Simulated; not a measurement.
# GePtS3: a trial structure relaxed

Aim: relax GePtS3 from this start, hexagonal perovskite (2H) type (P6_3/mmc, No. 194), and see where it ends.

Method: DFT PBE, scalar-relativistic, plane waves, PAW.

1 further run of the same task is left out (set aside as unsound or not needed).

### Step 1. Starting point

Symmetry: P6_3/mmc, No. 194, hexagonal system. The conventional cell has a = 6.415 Å, b = 6.415 Å, c = 5.480 Å, α = 90.00°, β = 90.00°, γ = 120.00°. Around Ge (site symmetry -3m) lie 6 S at 2.12 Å. Pt (site symmetry -6m2) is surrounded by 12 S at 3.22 to 3.44 Å. Around S (site symmetry mm2) lie 2 Ge at 2.12 Å.

As a file:

```
CELL_PARAMETERS angstrom
6.41467 0.00000 0.00000
-3.20734 5.55527 0.00000
0.00000 0.00000 5.48038
ATOMIC_POSITIONS crystal
Ge 0.00000 0.00000 0.50000
Ge 0.00000 0.00000 0.00000
Pt 0.33333 0.66667 0.75000
Pt 0.66667 0.33333 0.25000
S 0.14600 0.29200 0.25000
S 0.85400 0.14600 0.75000
S 0.85400 0.70800 0.75000
S 0.14600 0.85400 0.25000
S 0.70800 0.85400 0.25000
S 0.29200 0.14600 0.75000
```

### Step 2. Probe: one point at the start

Contents of input.yaml:

```yaml
crystal:
  lattice:
    - [6.4146701018, 0.0, 0.0]
    - [-3.2073350509, 5.555267265, 0.0]
    - [0.0, 0.0, 5.4803842255]
  atoms:
    - { symbol: Ge, position: [0.0, 0.0, 0.5] }
    - { symbol: Ge, position: [0.0, 0.0, 0.0] }
    - { symbol: Pt, position: [0.3333333333, 0.6666666667, 0.75] }
    - { symbol: Pt, position: [0.6666666667, 0.3333333333, 0.25] }
    - { symbol: S, position: [0.146, 0.2919999999, 0.25] }
    - { symbol: S, position: [0.854, 0.146, 0.75] }
    - { symbol: S, position: [0.854, 0.7080000001, 0.75] }
    - { symbol: S, position: [0.146, 0.854, 0.25] }
    - { symbol: S, position: [0.7080000001, 0.854, 0.25] }
    - { symbol: S, position: [0.2919999999, 0.146, 0.75] }
basis:
  ecutwfc: 420
kpoints:
  mp_grid: { grid: [3, 3, 4] }
hamiltonian:
  xc: pbe
scf:
  occupations: { method: gaussian, width: 0.1 }
  lower_state_search: "off"
output:
  forces: true
  stress: true
  eigenvalues: true
```

Started as:

```sh
> dft run input.yaml --threads 1 --pin off --max-ram 2560MiB --backend cpu --events-out ev --progress --plain --runs-dir out
```

Standard output, cut to the lines that bear on the results:

```text
Warning: RAYON_NUM_THREADS=1 ignored (pool sized by the plan → 1); use --threads N
[...]
Pseudopotentials: kind: paw
Pseudopotential: Ge, paw, valence charge 14, recommended cutoff 420 eV (normal), Ge.paw
Pseudopotential: Pt, paw, valence charge 18, recommended cutoff 420 eV (normal), Pt.paw
Pseudopotential: S, paw, valence charge 6, recommended cutoff 420 eV (normal), S.paw
Functional definition: PBE
[...]
Crystal: 10 atoms, lattice volume = 195.295 Å³
Basis set: ecut = 420 eV, 3811 PW (Γ), exchange–correlation on 90×90×80 points (8 copies of the dense FFT grid, shifted against one another)
Bands: 60, of which v1, the nominal top of the filled ones, is band 50 counted from 1 (49 counted from 0)
Symmetry: 24 space group operations
[...]
Entropy (-TS):   -0.044221 eV (-4.422 meV/atom)
Fermi energy:    8.502548 eV
[...]
--- Forces (eV/Å), atoms counted from 1 ---
  atom   1  Ge     0.00000000    -0.00000000     0.00000000
  atom   2  Ge     0.00000000     0.00000000     0.00000000
  atom   3  Pt     0.00000000     0.00000000     0.00000000
  atom   4  Pt     0.00000000    -0.00000000    -0.00000000
  atom   5  S      0.00000000     6.18967925     0.00000000
  atom   6  S     -5.36041947     3.09483963     0.00000000
  atom   7  S      0.00000000    -6.18967925    -0.00000000
  atom   8  S      5.36041947    -3.09483963    -0.00000000
[...]
--- Stress (GPa, compression-positive) ---
       13.468282       0.000000       0.000000
       -0.000000      13.468282       0.000000
        0.000000       0.000000      40.047939
  P = ⅓ Tr σ = 22.3282 GPa (223.282 kbar)
--- Band table (eV; the first three rows and the last of 9) ---
[...]
```

It took 7.2 s on 1 thread of Arm Neoverse V1, shared host; peak memory 0.47 GiB.

Read-out: pressure 22.3 GPa, largest force 6.19 eV/Å, gap on this mesh none (metal). Stress or forces are large, so a loose relaxation on a coarse mesh comes first.

[end of part 1 of 4]
